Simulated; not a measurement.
# ZrOs, space group Pm-3m: a cleavage or sliding curve

With the Python package of the program (0.2.0).

Run as a notebook:

**Cell 1**
```python
from dataclasses import dataclass

import dft as az
import numpy as np
```

**Cell 2**
```python
@dataclass(frozen=True)
class RunConfig:
    smearing_width: float = 0.1
    kgrid: tuple[int, ...] = (5, 5, 3)
```

**Cell 3**
```python
opts = RunConfig()

vectors0 = np.array([
    [3.263, 0.0, 0.0],
    [0.0, 3.263, 0.0],
    [0.0, 0.0, 3.263],
])
sites = [
    ('Zr', (0.5, 0.5, 0.5)),
    ('Os', (0.0, 0.0, 0.0)),
]
```

**Cell 4**
```python
def build(cell):
    crystal = az.Crystal(lattice=az.Lattice.of(cell))
    for symbol, position in sites:
        crystal = crystal.atom(symbol, position)
    return crystal
```

**Cell 5**
```python
block = build(vectors0).supercell(1, 1, 2).resolved()
cell0 = np.array(block.lattice.vectors)
xyz = np.array([site.position for site in block.sites]) @ cell0
normal = np.cross(cell0[0], cell0[1])
area = np.linalg.norm(normal)
normal *= np.sign(normal @ cell0[2]) / area
# the atoms stay where they are; only the third vector changes
energies = []
for amount in [0, 1.0, 2.0, 3.0, 5.0]:
    cell = cell0.copy()
    cell[2] += amount * normal
    moved = az.Crystal(lattice=az.Lattice.of(cell))
    for site, fraction in zip(block.sites, xyz @ np.linalg.inv(cell)):
        moved = moved.atom(site.symbol, fraction)
    job = (
        moved.calculation()
        .functional(az.Functional.R2SCAN)
        .occupations(az.OccupationsMethod.COLD, width=opts.smearing_width)
        .kpoints(*opts.kgrid)
    )
    energies.append(job.run().report['free_energy_ev'])
    print(f'gap {amount:4.2f} A: {(energies[-1] - energies[0]) / area * 16.02177:8.4f} J/m^2')
```
Output:
```text
DeckWarning: basis.ecutwfc = 500 eV, auto-derived from the records' recommended cutoffs: set by Zr (their level for a meta-GGA)
gap 0.00 A:   0.0000 J/m^2
gap 1.00 A:   3.4508 J/m^2
gap 2.00 A:   5.8785 J/m^2
gap 3.00 A:   6.9198 J/m^2
gap 5.00 A:   7.3912 J/m^2
```

Notes:
- The structure is a deposited one; some such entries were measured under pressure or heat, so a shift against it needn't be the functional's error alone.
- Gaps and levels are Kohn-Sham values on a finite set of k-points, without spin-orbit coupling.
- Warnings are shown shortened and without file and line.
- The atoms are held rigidly, so these energies lie above those of relaxed faces or faults.
- Hardware and time: 47 s on 1 thread of Arm Neoverse V1, with other jobs on the host, peak memory 0.56 GiB.

(Lines on the test bed's own set-up are left out of the output.)
